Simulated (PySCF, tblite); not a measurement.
# C2H12Ge2O2Si: geometry, infrared bands and NMR shifts

Wanted: the infrared bands and NMR shifts of C2H12Ge2O2Si (`CO[SiH](OC)[GeH2][GeH3]`), by calculation.

The runs use tblite 0.8.0 and PySCF 2.14.0, with density-fitted response routines of our own; the level of theory stands in each step. All values are computed, except where a source is named. Atoms are numbered from 0 throughout.

## (1) The molecule as given

19 atoms, charge 0, multiplicity 1; geometry from: force field or distance geometry start.

Bonds of the start (Å): C0–O1 1.37, O1–Si2 1.71, Si2–O3 1.71, O3–C4 1.40, Si2–Ge5 2.29, Ge5–Ge6 2.39, C0–H7 1.11, C0–H8 1.10, C0–H9 1.12, Si2–H10 1.49, C4–H11 1.12, C4–H12 1.12, C4–H13 1.09, Ge5–H14 1.57, Ge5–H15 1.55, Ge6–H16 1.56, Ge6–H17 1.55, Ge6–H18 1.54.

## (2) Geometry optimisation with GFN2-xTB

What the job is given:

```
{"job": {"kind": "relax", "xc": "GFN2-xTB", "basis": "xTB"}, "charge": 0, "multiplicity": 1}
C     -1.042300     2.557300    -0.324900
O     -1.300000     1.446700     0.442200
Si    -0.641500     0.023900    -0.241700
O     -1.017600    -1.259900     0.827100
C     -2.192600    -1.865900     0.360900
Ge     1.604700     0.275600    -0.603200
Ge     2.879900    -1.063700     0.907800
H     -1.831000     2.684400    -1.094300
H     -0.072500     2.536500    -0.847500
H     -1.157000     3.445300     0.356200
H     -1.255000    -0.220600    -1.577100
H     -1.861600    -2.730000    -0.268600
H     -2.764800    -1.169500    -0.305100
H     -2.878400    -2.161500     1.151800
H      2.082100     1.757100    -0.429500
H      2.003100    -0.160500    -2.032300
H      2.037600    -2.339100     1.199500
H      3.176200    -0.305300     2.227200
H      4.221000    -1.441500     0.244100
```

Launch:

```sh
> OMP_NUM_THREADS=1 python probes_run.py task.json out
```

One launch serves the whole session: the jobs run in the order shown.

What it wrote:

```text
step      E/eV     max force
  0    -657.88784    2.735
  1    -658.18250    1.563
  2    -658.30601    1.192
  3    -658.37022    1.113
  4    -658.46094    0.548
  5    -658.48113    0.449
  6    -658.52111    0.385
  7    -658.53931    0.413
  8    -658.58339    0.533
  9    -658.61784    0.544
 10    -658.65082    0.451
 11    -658.67237    0.395
 12    -658.69101    0.282
 13    -658.70837    0.350
 14    -658.72356    0.312
 15    -658.73580    0.227
 16    -658.74543    0.252
 17    -658.75401    0.274
 18    -658.76284    0.355
 19    -658.77241    0.335
 20    -658.78196    0.234
 21    -658.78978    0.224
 22    -658.79596    0.198
 23    -658.80184    0.235
 24    -658.80641    0.192
 25    -658.80975    0.125
 26    -658.81328    0.126
 27    -658.81734    0.162
 28    -658.82121    0.160
 29    -658.82438    0.134
 30    -658.82688    0.137
 31    -658.82904    0.160
 32    -658.83093    0.154
 33    -658.83232    0.101
 34    -658.83340    0.087
 35    -658.83456    0.085
 36    -658.83639    0.107
 37    -658.83795    0.112
 38    -658.83918    0.072
 39    -658.83995    0.065
 40    -658.84060    0.070
 41    -658.84127    0.078
 42    -658.84208    0.076
 43    -658.84306    0.093
 44    -658.84424    0.116
 45    -658.84567    0.113
 46    -658.84743    0.129
 47    -658.84917    0.113
 48    -658.85047    0.078
 49    -658.85146    0.077
 50    -658.85246    0.105
 51    -658.85367    0.138
 52    -658.85506    0.119
 53    -658.85633    0.098
 54    -658.85728    0.080
 55    -658.85799    0.114
 56    -658.85877    0.124
 57    -658.85949    0.074
 58    -658.85992    0.036
 59    -658.86015    0.038
 60    -658.86056    0.052
 61    -658.86102    0.053
 62    -658.86148    0.037
 63    -658.86174    0.035
 64    -658.86190    0.031
 65    -658.86204    0.036
 66    -658.86219    0.031
 67    -658.86234    0.028
 68    -658.86248    0.027
 69    -658.86262    0.028
 70    -658.86282    0.032
 71    -658.86303    0.031
 72    -658.86321    0.030
 73    -658.86333    0.030
 74    -658.86347    0.030
 75    -658.86366    0.042
 76    -658.86393    0.048
 77    -658.86418    0.037
 78    -658.86436    0.033
 79    -658.86450    0.028
 80    -658.86466    0.031
 81    -658.86484    0.030
 82    -658.86498    0.025
 83    -658.86507    0.017
 84    -658.86513    0.020
 85    -658.86520    0.017
 86    -658.86529    0.022
 87    -658.86539    0.028
 88    -658.86547    0.019
 89    -658.86556    0.023
 90    -658.86567    0.025
 91    -658.86583    0.033
 92    -658.86605    0.037
 93    -658.86629    0.036
 94    -658.86653    0.039
 95    -658.86681    0.040
 96    -658.86718    0.053
 97    -658.86758    0.056
 98    -658.86787    0.039
 99    -658.86802    0.025
100    -658.86813    0.026
101    -658.86824    0.041
102    -658.86843    0.051
103    -658.86888    0.052
104    -658.86970    0.058
105    -658.87040    0.081
106    -658.87085    0.087
107    -658.87155    0.092
108    -658.87193    0.064
109    -658.87242    0.039
110    -658.87268    0.042
111    -658.87313    0.046
112    -658.87358    0.045
113    -658.87397    0.053
114    -658.87428    0.042
115    -658.87455    0.040
116    -658.87481    0.045
117    -658.87513    0.061
118    -658.87548    0.045
119    -658.87598    0.043
120    -658.87635    0.047
121    -658.87701    0.050
122    -658.87696    0.117
123    -658.87789    0.058
124    -658.87824    0.045
125    -658.87897    0.059
126    -658.87920    0.032
127    -658.87935    0.027
128    -658.87964    0.028
129    -658.87982    0.034
130    -658.88025    0.040
131    -658.88066    0.048
132    -658.88108    0.052
133    -658.88148    0.086
134    -658.88199    0.050
135    -658.88253    0.041
136    -658.88282    0.035
137    -658.88312    0.044
138    -658.88351    0.042
139    -658.88390    0.042
140    -658.88432    0.050
141    -658.88480    0.056
142    -658.88536    0.064
143    -658.88585    0.085
144    -658.88649    0.047
145    -658.88708    0.049
146    -658.88744    0.031
147    -658.88789    0.034
148    -658.88831    0.052
149    -658.88884    0.061
150    -658.88934    0.051
151    -658.88978    0.056
152    -658.89010    0.045
153    -658.89034    0.033
154    -658.89054    0.033
155    -658.89083    0.041
156    -658.89122    0.049
157    -658.89162    0.057
158    -658.89189    0.039
159    -658.89201    0.022
160    -658.89206    0.015
161    -658.89210    0.015
162    -658.89215    0.016
163    -658.89220    0.014
164    -658.89224    0.013
165    -658.89228    0.012
166    -658.89232    0.012
167    -658.89235    0.011
168    -658.89238    0.013
169    -658.89241    0.015
170    -658.89245    0.018
171    -658.89251    0.019
172    -658.89261    0.029
173    -658.89277    0.036
174    -658.89299    0.039
175    -658.89323    0.034
176    -658.89342    0.034
177    -658.89358    0.031
178    -658.89370    0.033
179    -658.89384    0.025
180    -658.89401    0.018
181    -658.89412    0.021
182    -658.89423    0.023
183    -658.89432    0.021
184    -658.89440    0.018
185    -658.89448    0.019
186    -658.89455    0.017
187    -658.89459    0.012
188    -658.89461    0.009
```

Step by step: (not every step is listed)

```tsv
step	energy from step 0 (eV)	largest force (eV/Å)
0	0.0000	2.7347
1	-0.2947	1.5627
2	-0.4182	1.1923
3	-0.4824	1.1126
4	-0.5731	0.5476
5	-0.5933	0.4495
6	-0.6333	0.3850
7	-0.6515	0.4134
8	-0.6956	0.5331
25	-0.9219	0.1246
42	-0.9542	0.0761
59	-0.9723	0.0382
76	-0.9761	0.0478
93	-0.9785	0.0357
110	-0.9848	0.0420
127	-0.9915	0.0270
144	-0.9986	0.0473
161	-1.0043	0.0153
178	-1.0059	0.0329
183	-1.0065	0.0214
184	-1.0066	0.0184
185	-1.0066	0.0186
186	-1.0067	0.0175
187	-1.0068	0.0124
188	-1.0068	0.0086
```

Distances of close pairs at the start and the end, largest changes first:

```tsv
bond	before (Å)	after (Å)	change (Å)
Si2–O3	1.712	1.614	-0.098
O1–Si2	1.710	1.622	-0.089
Ge6–H16	1.556	1.499	-0.057
Ge6–H17	1.550	1.503	-0.048
Ge5–H14	1.566	1.519	-0.048
Ge6–H18	1.543	1.507	-0.037
C0–H9	1.125	1.090	-0.035
Ge5–H15	1.546	1.515	-0.032
```

The end geometry stands in the next job.

## (3) Harmonic vibrations with GFN2-xTB

What the job is given:

```
{"job": {"kind": "ir", "xc": "GFN2-xTB", "basis": "xTB"}, "charge": 0, "multiplicity": 1}
C     -1.298398     2.666195    -0.476353
O     -1.413584     1.330475    -0.094333
Si    -0.608798     0.073404    -0.728551
O     -0.811478    -1.190387     0.255019
C     -2.024764    -1.770509     0.635722
Ge     1.695578     0.253913    -0.592177
Ge     2.766417    -1.258911     0.896359
H     -1.855784     2.850030    -1.397944
H     -0.249419     2.934055    -0.642174
H     -1.707244     3.284802     0.323043
H     -1.144154    -0.188887    -2.071976
H     -2.531748    -2.195219    -0.232998
H     -2.677173    -1.028130     1.096763
H     -1.809189    -2.562811     1.352384
H      2.173857     1.652379    -0.243020
H      2.353604     0.110668    -1.948843
H      2.173011    -2.635656     0.899152
H      2.728354    -0.830886     2.336331
H      4.231106    -1.485273     0.626136
```

What it wrote:

```text
mode    cm-1     km/mol
  1       7.8      0.11
  2      17.6      0.16
  3      41.0      0.05
  4      78.3      1.50
  5      87.3      1.63
  6      93.2      0.93
  7     106.3      0.61
  8     119.5      2.39
  9     143.7      4.70
 10     224.2     16.47
 11     232.8      5.20
 12     256.4      7.62
 13     282.0     17.79
 14     316.9     20.36
 15     389.5      9.81
 16     392.7     27.90
 17     415.5     18.32
 18     597.4    915.87
 19     616.3     36.08
 20     686.4    137.22
 21     724.1     57.67
 22     753.4    123.13
 23     797.9    290.73
 24     819.7    321.36
 25     872.1    147.27
 26     874.2    128.01
 27     891.6    189.21
 28    1130.2    125.53
 29    1133.1     54.94
 30    1134.9     22.96
 31    1137.2     33.44
 32    1156.4    102.55
 33    1164.9    125.29
 34    1411.4      0.21
 35    1418.1      2.51
 36    1476.4      3.09
 37    1480.3      4.54
 38    1482.8      2.42
 39    1487.4      2.29
 40    1836.6    372.24
 41    1901.6    300.99
 42    1909.0    468.81
 43    1989.5    619.34
 44    2017.6    554.52
 45    2172.4    341.99
 46    2921.0     39.59
 47    2957.0     35.38
 48    2962.0     43.08
 49    2981.1     35.51
 50    2994.1     20.85
 51    2998.1     20.08
```

The strongest bands and the atoms that carry them (share of the mass-weighted mode):

```tsv
cm⁻¹	km/mol	atoms
597	915.9	H14 54 %, H15 19 %
820	321.4	Si2 37 %, O3 14 %, C4 10 %
1837	372.2	H14 70 %, H15 27 %
1902	301.0	H18 46 %, H17 28 %, H16 15 %
1909	468.8	H15 68 %, H14 21 %
1990	619.3	H17 51 %, H18 42 %
2018	554.5	H16 76 %, H17 19 %
2172	342.0	H10 97 %
```

## (4) NMR shieldings: PBE0/pcSseg-1

The job, as its differences from that of step 3:

```diff
@@ -1,2 +1,2 @@
-{"job": {"kind": "ir", "xc": "GFN2-xTB", "basis": "xTB"}, "charge": 0, "multiplicity": 1}
+{"job": {"kind": "nmr", "xc": "PBE0", "basis": "pcSseg-1"}, "charge": 0, "multiplicity": 1}
 C     -1.298398     2.666195    -0.476353
```

Method: GIAO PBE0/pcSseg-1 NMR shielding, non-relativistic, gas phase.

What it wrote:

```text
coarse grid: 71632 points
cycle   1  E = -4675.8517107497  dE = -5.800e-01  |g| = 1.442e+00  |ddm| = 4.033e+00
cycle   2  E = -4675.5893952355  dE =  2.623e-01  |g| = 1.799e+00  |ddm| = 2.204e+00
cycle   3  E = -4676.0360123997  dE = -4.466e-01  |g| = 3.008e-01  |ddm| = 1.692e+00
cycle   4  E = -4676.0508974181  dE = -1.489e-02  |g| = 8.109e-02  |ddm| = 2.574e-01
cycle   5  E = -4676.0514931100  dE = -5.957e-04  |g| = 1.236e-02  |ddm| = 5.757e-02
cycle   6  E = -4676.0515186589  dE = -2.555e-05  |g| = 2.739e-03  |ddm| = 1.505e-02
cycle   7  E = -4676.0515205818  dE = -1.923e-06  |g| = 9.990e-04  |ddm| = 3.597e-03
final grid: 147304 points
cycle   8  E = -4676.0515356371  dE =  1.770e-07  |g| = 1.514e-03  |ddm| = 2.196e-03
cycle   9  E = -4676.0515349967  dE =  6.404e-07  |g| = 2.456e-03  |ddm| = 2.850e-03
cycle  10  E = -4676.0515360256  dE = -1.029e-06  |g| = 1.006e-04  |ddm| = 1.789e-03
cycle  11  E = -4676.0515360275  dE = -1.894e-09  |g| = 1.085e-05  |ddm| = 7.572e-05
cycle  12  E = -4676.0515360275  dE = -1.910e-11  |g| = 3.345e-06  |ddm| = 1.133e-05
converged SCF energy = -4676.0515360275

GIAO shielding tensors (ppm)
atom      isotropic    diamagn.    paramagn.     s11        s22        s33       span
  0 C      136.205     242.270    -106.065    109.584    114.377    184.655     75.072
  1 O      310.748     401.040     -90.292    259.616    319.190    353.439     93.823
  2 Si     357.245     882.709    -525.464    314.992    371.277    385.465     70.473
  3 O      296.020     401.191    -105.171    238.189    295.550    354.321    116.132
  4 C      132.973     241.270    -108.296    103.114    109.597    186.209     83.096
  5 Ge    1751.860    2761.792   -1009.933   1707.755   1740.896   1806.927     99.172
  6 Ge    1677.419    2755.075   -1077.655   1641.026   1662.714   1728.517     87.491
  7 H       27.975      27.512       0.463     23.688     25.317     34.919     11.231
  8 H       27.920      29.886      -1.966     22.533     28.247     32.980     10.447
  9 H       27.711      27.870      -0.159     23.438     25.129     34.565     11.127
 10 H       26.154      30.654      -4.500     22.624     23.934     31.904      9.280
 11 H       28.051      27.856       0.195     23.918     25.111     35.125     11.207
 12 H       27.687      28.810      -1.124     22.473     25.982     34.605     12.132
 13 H       27.774      28.247      -0.473     22.822     25.912     34.589     11.766
 14 H       28.509      31.909      -3.400     21.225     23.829     40.473     19.248
 15 H       28.813      31.467      -2.654     21.454     23.428     41.557     20.103
 16 H       28.476      29.458      -0.982     20.938     24.088     40.402     19.464
 17 H       28.490      29.429      -0.939     21.592     23.009     40.869     19.277
 18 H       28.403      28.800      -0.397     21.203     22.503     41.504     20.301
```

Run time: 82 s. Hardware: 1 thread of Arm Neoverse V1, shared host; peak memory 1.1 GiB.

The references, computed at this level on geometries of the same kind, shield at (ppm): 1H TMS 31.72, 13C TMS 186.9, 29Si TMS 349.2, 17O H2O 336.1, 73Ge GeMe4 1331. Their shielding less the atom's gives the shift. The references are single molecules in the gas phase, so shifts against H2O, NH3, PH3, H3PO4 or CFCl3 are not on the usual liquid scales and can be off by tens of ppm. Atoms listed in one row are averaged.

```tsv
atoms	environment	σ (ppm)	δ (ppm)
C0, C4	methyl carbon bonded to O	134.6	52.3
H10	hydrogen on a silicon bonded to Ge, 2 O	26.15	5.56
H7, H8, H9, H11, H12, H13	hydrogen on a methyl carbon bonded to O	27.85	3.86
H16, H17, H18	hydrogen on a germanium bonded to Ge	28.46	3.26
H14, H15	hydrogen on a germanium bonded to Ge, Si	28.66	3.06
O1, O3	oxygen bonded to C, Si	303.4	32.7
Si2	silicon bonded to Ge, 2 O, H	357.2	-8.1
Ge6	germanium bonded to Ge, 3 H	1677	-346
Ge5	germanium bonded to Ge, Si, 2 H	1752	-421
```

The run also stored atomic charges by several schemes (e):

```tsv
atoms	Mulliken	IAO	Hirshfeld	ESP fit
C0, C4	-0.01	-0.20	-0.03	-0.21
O1, O3	-0.63	-0.64	-0.22	-0.33
Si2	1.09	1.13	0.38	0.69
Ge5	-0.40	0.01	0.13	-0.09
Ge6	0.07	0.23	0.20	0.20
```

Mayer bond orders: C0–O1 0.90, O1–Si2 0.97, Si2–O3 1.03, O3–C4 0.88, Si2–Ge5 0.79, Ge5–Ge6 0.91.

Orbitals, density, ELF and potential are computed afterwards from the orbital file.

Frontier orbitals at PBE0/pcSseg-1, with the share of their density that lies nearest to each atom:

```tsv
orbital	energy (eV)	lies on
HOMO	-7.63	O1 22 %; Ge5 20 %; H10 15 %
LUMO	-0.26	Si2 18 %; Ge5 17 %; Ge6 13 %
```

ELF in a plane through or near 8 of the atoms.

Values, 10 rows by 14 columns:
```
0.00 0.00 0.00 0.00 0.00 0.00 0.00 0.00 0.00 0.00 0.00 0.00 0.00 0.00
0.00 0.00 0.00 0.00 0.00 0.00 0.00 0.00 0.00 0.00 0.00 0.00 0.00 0.00
0.00 0.00 0.00 0.00 0.00 0.61 0.99 0.19 0.07 0.47 0.00 0.00 0.00 0.00
0.00 0.01 0.91 0.65 0.14 0.57 0.98 0.28 0.90 0.97 0.50 0.13 0.00 0.00
0.00 0.18 1.00 0.67 0.43 0.68 0.31 0.43 0.56 0.76 0.64 0.18 0.00 0.00
0.00 0.00 0.09 0.46 0.21 0.25 0.07 0.23 0.67 0.88 0.12 0.00 0.00 0.00
0.00 0.00 0.09 0.99 0.99 0.01 0.85 0.75 0.06 0.01 0.00 0.00 0.00 0.00
0.00 0.00 0.00 0.02 0.02 0.00 0.44 0.34 0.91 0.57 0.00 0.00 0.00 0.00
0.00 0.00 0.00 0.00 0.00 0.01 0.98 0.71 0.03 0.00 0.00 0.00 0.00 0.00
0.00 0.00 0.00 0.00 0.00 0.00 0.00 0.00 0.00 0.00 0.00 0.00 0.00 0.00
```
The map spans 14.0 Å across and 12.0 Å up, centred on the molecule. Atoms in the plane (x, y in Å): C0 (2.6, 1.4), O1 (1.9, 0.2), C4 (0.6, -2.7), Ge6 (-3.1, 0.4), H8 (1.9, 2.3), H13 (-0.2, -3.4), H14 (-0.8, 2.6), H18 (-4.4, 1.1).

log10 of the density (e/Å³) in the same plane.

Ten even steps from '0' (-4.0) to '9' (1.9):
```
0000000000000000000000000000
0000000000000000000000000000
0000000000111100000000000000
0000000001233221111100000000
0000011122344432333221000000
0001223333566543555443210000
0013344444566644566654310000
0124565555666544567765421000
0124566886666555677664320000
0123456996555556787543210000
0013356775445555676542100000
0012345665445666555431000000
0001244554346776543210000000
0000123333345676654210000000
0000012221235678654210000000
0000000000235666543100000000
0000000000134554332000000000
0000000000013332210000000000
0000000000000010000000000000
0000000000000000000000000000
```
The map spans 14.0 Å across and 12.0 Å up, centred on the molecule. Atoms in the plane (x, y in Å): C0 (2.6, 1.4), O1 (1.9, 0.2), C4 (0.6, -2.7), Ge6 (-3.1, 0.4), H8 (1.9, 2.3), H13 (-0.2, -3.4), H14 (-0.8, 2.6), H18 (-4.4, 1.1).

On the surface of density 0.002 e/bohr³ the electrostatic potential runs from -0.98 V near O1 to 1.06 V near H8.

## (5) What came out

| quantity | value |
| --- | --- |
| strongest single infrared mode (GFN2-xTB) | 597 cm⁻¹, 916 km/mol |
| zero-point energy (GFN2-xTB) | 80.2 kcal/mol |
| 13C shifts against TMS (PBE0/pcSseg-1, means over atoms taken as alike) | 52.3 ppm |
| 1H shifts against TMS (PBE0/pcSseg-1, means over atoms taken as alike) | 5.56, 3.86, 3.26, 3.06 ppm |
| 17O shifts against H2O (PBE0/pcSseg-1, means over atoms taken as alike) | 32.7 ppm |
| 29Si shifts against TMS (PBE0/pcSseg-1) | -8.1 ppm |
| 73Ge shifts against GeMe4 (PBE0/pcSseg-1) | -346, -421 ppm |
| surface potential, least and greatest | -0.98 V and 1.06 V |

The optimisation took 188 steps and gained 1.007 eV; among the close pairs (by a distance rule), Si2–O3 changed most, from 1.712 to 1.614 Å. No mode is imaginary among the 51: a minimum at this level. The strongest single mode, at 597 cm⁻¹, moves mainly H14. GFN2-xTB is a fitted tight-binding method: band positions and strengths are rough. Its intensities can rank the bands wrongly. Spin-orbit coupling is left out, which matters for shieldings and couplings at and beside the heavy atoms.
